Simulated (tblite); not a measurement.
# C6H14P: the cost of one run

The runs use tblite 0.8.0 and PySCF 2.14.0, with density-fitted response routines of our own; the level of theory stands in each step. All values are computed, except where a source is named. Atoms count from 0, in the outputs and in this text.

### 1 The molecule as given

21 atoms, charge 1, multiplicity 1; geometry from: force field or distance geometry start.

Bonds of the start (Å): C0–P1 1.82, P1–C2 1.81, P1–C3 1.78, P1–C4 1.78, C4–C5 1.51, C5–C6 1.50, C6–C4 1.49, C0–H7 1.09, C0–H8 1.11, C0–H9 1.12, C2–H10 1.12, C2–H11 1.10, C2–H12 1.10, C3–H13 1.11, C3–H14 1.12, C3–H15 1.08, C4–H16 1.13, C5–H17 1.12, C5–H18 1.11, C6–H19 1.12, C6–H20 1.09.

### 2 Optimising the geometry with GFN2-xTB

Job settings and geometry (Å):

```
{"job": {"kind": "relax", "xc": "GFN2-xTB", "basis": "xTB"}, "charge": 1, "multiplicity": 1}
C     -0.723600    -0.560700     1.620200
P     -0.583000    -0.007600    -0.112000
C     -1.827200     1.290300    -0.316000
C     -0.999400    -1.384500    -1.163900
C      1.013800     0.727300    -0.366200
C      2.040900     0.347500     0.677500
C      2.237500    -0.023400    -0.764800
H     -0.075000    -1.417200     1.827500
H     -0.368800     0.267600     2.268200
H     -1.785400    -0.823700     1.857900
H     -1.447500     2.164500     0.264800
H     -1.840000     1.555400    -1.381900
H     -2.804800     1.002500     0.108700
H     -1.996600    -1.202000    -1.619800
H     -1.156800    -2.289200    -0.515300
H     -0.286600    -1.623100    -1.938600
H      0.986300     1.830200    -0.598800
H      1.792400    -0.524500     1.327900
H      2.545900     1.229600     1.128300
H      3.096400     0.524400    -1.225700
H      2.172700    -1.066500    -1.078400
```

The run is started by

```bash
$ OMP_NUM_THREADS=1 python probes_run.py task.json out
```

This one command runs all jobs of the session in turn.

Q: Estimate the wall time and peak memory of this first job on 1 thread of Arm Neoverse V2, shared host.

About 1 s, with a peak of 0.18 GiB.
